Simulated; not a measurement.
# MoI: the cost of one run

Computed with an electronic-structure code (DFT PBEsol, scalar-relativistic, plane waves, PAW, unless a step's input says otherwise).

## (1) The structure to begin with

Symmetry: Fm-3m, No. 225, cubic system. The conventional cell has a = 6.169 Å, b = 6.169 Å, c = 6.169 Å, α = 90.00°, β = 90.00°, γ = 90.00°. Ag (site symmetry m-3m) has 6 I at 3.08 Å as nearest neighbours. I (site symmetry m-3m) has 6 Ag at 3.08 Å as nearest neighbours.

As a file:

```cif
data_structure
_symmetry_space_group_name_H-M 'P 1'
_symmetry_Int_Tables_number 1
_cell_length_a 4.3621
_cell_length_b 4.3621
_cell_length_c 4.3621
_cell_angle_alpha 60.000
_cell_angle_beta 60.000
_cell_angle_gamma 60.000
_cell_volume 58.69
loop_
_atom_site_label
_atom_site_type_symbol
_atom_site_fract_x
_atom_site_fract_y
_atom_site_fract_z
_atom_site_occupancy
Ag1 Ag 0.00000 0.00000 0.00000 1
I1 I 0.50000 0.50000 0.50000 1
```

The structure comes from the Materials Project (structure only).

## (2) Substitution of an element, cell strained: Ag → Mo, first probe

Against the listed cell: Mo takes all sites of Ag, and lengths are scaled by 1.019 as a first guess of the size; strain xx, yy, zz, yz, xz, xy = +0.5, +0.5, +0.5, +0.0, +0.0, +0.0 %.

input.yaml

```yaml
crystal:
  lattice:
    - [0.0, 3.1601848109, 3.1601848109]
    - [3.1601848109, 0.0, 3.1601848109]
    - [3.1601848109, 3.1601848109, 0.0]
  atoms:
    - { symbol: Mo, position: [0.0, 0.0, 0.0], spin: 1.0 }
    - { symbol: I, position: [0.5, 0.5, 0.5] }
basis:
  ecutwfc: 420
kpoints:
  mp_grid: { grid: [6, 6, 6] }
hamiltonian:
  xc: pbesol
scf:
  occupations: { method: gaussian, width: 0.1 }
  lower_state_search: "off"
output:
  forces: true
  stress: true
  eigenvalues: true
  populations: true
magnetization:
  spin_polarized: true
```

Run with:

```sh
$ dft run input.yaml --threads 1 --pin off --max-ram 1331MiB --backend cpu --events-out ev --progress --plain --runs-dir out
```

**Question.** How long does this run take on 1 thread of Intel Xeon Platinum 8375C at 2.90GHz (Ice Lake), shared host, and how much memory does it need?

About 3.6 s, with a peak of 0.35 GiB.
